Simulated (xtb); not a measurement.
# GFN2-xTB (GBSA n-hexane, reference state reference) run of CH5NSSi (SMILES C1N[SiH2]S1)

We compute energy and gradient of CH5NSSi. 

The results are computed with xtb 6.7.1.

9 further runs of the same task are left out: 1 for a known fault of the program, 1 that didn't finish, 7 set aside as unsound or not needed.

### Step 1. Starting point

The species is CH5NSSi (9 atoms), meant as a singlet with charge 0. As SMILES, `C1N[SiH2]S1`. All atoms were displaced at random from a relaxed shape.

Bond lengths: C1–N2 1.345 Å, N2–Si3 1.586 Å, C1–S4 1.901 Å, Si3–S4 2.180 Å, C1–H5 0.924 Å, N2–H7 1.202 Å, Si3–H8 1.542 Å, Si3–H9 1.312 Å. Some angles: C1–N2–Si3 116.6°, N2–C1–S4 90.3°, N2–Si3–S4 74.8°, C1–S4–Si3 75.1°, C1–N2–H7 98.5°, Si3–N2–H7 140.2°, N2–C1–H5 143.5°, S4–C1–H5 115.7°, N2–Si3–H8 114.6°, N2–Si3–H9 120.0°. A long bond or contact: C1–H6 1.360 Å.

### Step 2. Energy and gradient at GFN2-xTB (GBSA n-hexane, reference state reference)

detailed.inp

```
$chrg 0
$spin 0
$end
```

struc.sdf

```

     RDKit          3D

  9  9  0  0  0  0  0  0  0  0999 V2000
   -0.3288    0.7898   -0.7344 C   0  0  0  0  0  0  0  0  0  0  0  0
    0.6359    0.1870   -0.0174 N   0  0  0  0  0  0  0  0  0  0  0  0
    0.1814   -1.0039    0.9270 Si  0  0  0  0  0  4  0  0  0  0  0  0
   -1.6550    0.0502    0.4101 S   0  0  0  0  0  0  0  0  0  0  0  0
   -0.6044    0.9822   -1.5949 H   0  0  0  0  0  0  0  0  0  0  0  0
   -0.5450    2.0498   -0.2700 H   0  0  0  0  0  0  0  0  0  0  0  0
    1.5853    0.5418   -0.6627 H   0  0  0  0  0  0  0  0  0  0  0  0
    0.1111   -2.3801    0.2345 H   0  0  0  0  0  0  0  0  0  0  0  0
    0.6034   -1.0536    2.1682 H   0  0  0  0  0  0  0  0  0  0  0  0
  2  1  1  0
  3  2  1  0
  4  3  1  0
  4  1  1  0
  5  1  1  0
  6  1  1  0
  7  2  1  0
  8  3  1  0
  9  3  1  0
M  END
$$$$
```

On the command line:

```sh
xtb struc.sdf --gbsa n-hexane reference --grad -I detailed.inp -P 1 > struc.out 2> xtb.err
```

Standard output:

```text
* xtb version 6.7.1
[...]
      * Solvation model:               GBSA
        Solvent                        n-hexane
[...]
        Solvent mass                       8.6180E+01 g/mol
[...]
          :  # basis functions                  33          :
[...]
          :  # electrons                        24          :
[...]
          :  Hamiltonian                  GFN2-xTB          :
[...]
          :  net charge                          0          :
          :  unpaired electrons                  0          :
[...]
   *** convergence criteria satisfied after 14 iterations ***
[...]
         ::                     SUMMARY                     ::
         :::::::::::::::::::::::::::::::::::::::::::::::::::::
         :: total energy             -12.497192685713 Eh    ::
         :: total w/o Gsasa/hb       -12.491608027726 Eh    ::
         :: gradient norm              0.407428205632 Eh/a0 ::
         :: HOMO-LUMO gap              3.436228299570 eV    ::
         ::.................................................::
         :: SCC energy               -12.678263637830 Eh    ::
         :: -> isotropic ES            0.033072969554 Eh    ::
         :: -> anisotropic ES          0.000467403884 Eh    ::
         :: -> anisotropic XC          0.003855337163 Eh    ::
         :: -> dispersion             -0.005981975311 Eh    ::
         :: -> Gsolv                  -0.007887618797 Eh    ::
         ::    -> Gelec               -0.002302960809 Eh    ::
         ::    -> Gsasa               -0.008740103335 Eh    ::
         ::    -> Ghb                  0.000000000000 Eh    ::
         ::    -> Gshift               0.003155445348 Eh    ::
[...]
        12        2.0000           -0.3563039              -9.6955 (HOMO)
        13                         -0.2300248              -6.2593 (LUMO)
[...]
     #   Z          covCN         q      C6AA      α(0)
     1   6 C        3.715     0.077    19.418     6.296
     2   7 N        2.926    -0.249    26.477     7.642
     3  14 Si       3.790     0.529    96.151    18.761
     4  16 S        2.240    -0.401   158.788    21.209
     5   1 H        0.930     0.071     2.071     2.250
     6   1 H        0.642    -0.051     4.671     3.482
     7   1 H        0.783     0.124     1.621     2.003
     8   1 H        0.885    -0.073     4.712     3.398
     9   1 H        0.936    -0.027     3.562     2.951
[...]
     #   Z sym  total        # sym  WBO       # sym  WBO       # sym  WBO
 ---------------------------------------------------------------------------
     1   6 C    3.970 --     2 N    1.136     4 S    0.991     5 H    0.976
                             6 H    0.908
     2   7 N    3.361 --     3 Si   1.167     1 C    1.136     7 H    0.904
     3  14 Si   3.812 --     2 N    1.167     9 H    0.884     8 H    0.876
                             4 S    0.865
     4  16 S    2.043 --     1 C    0.991     3 Si   0.865
     5   1 H    0.995 --     1 C    0.976
     6   1 H    0.997 --     1 C    0.908
     7   1 H    0.985 --     2 N    0.904
     8   1 H    0.995 --     3 Si   0.876
     9   1 H    0.999 --     3 Si   0.884
 ---------------------------------------------------------------------------
molecular dipole:
                 x           y           z       tot (Debye)
 q only:        1.386      -0.575       0.033
   full:        1.748      -0.220      -0.219       4.511
molecular quadrupole (traceless):
[...]
          | TOTAL ENERGY              -12.497192685713 Eh   |
          | GRADIENT NORM               0.407428205632 Eh/α |
          | HOMO-LUMO GAP               3.436228299570 eV   |
           -------------------------------------------------
[...]
```

Standard error:

```text
normal termination of xtb
```

Run time: 0.029 s. Hardware: 1 thread of Intel Xeon 6975P-C (Granite Rapids), shared host.

### Step 3. Outcome

At GFN2-xTB (GBSA n-hexane, reference state reference):

| quantity | value |
| --- | --- |
| total energy | -12.49719 Eh |
| dipole moment | 4.51 D |
| HOMO energy | -9.70 eV |
| LUMO energy | -6.26 eV |
| HOMO–LUMO gap | 3.44 eV |
| dispersion energy | -15.71 kJ/mol |
| solvent term in the energy | -20.7 kJ/mol |
| largest force on an atom | 12.036 eV/Å |
| mean polarisability (D4 model) | 68.0 bohr³ |

What this shows: Mulliken charges run from -0.40 on S4 to +0.53 on Si3.
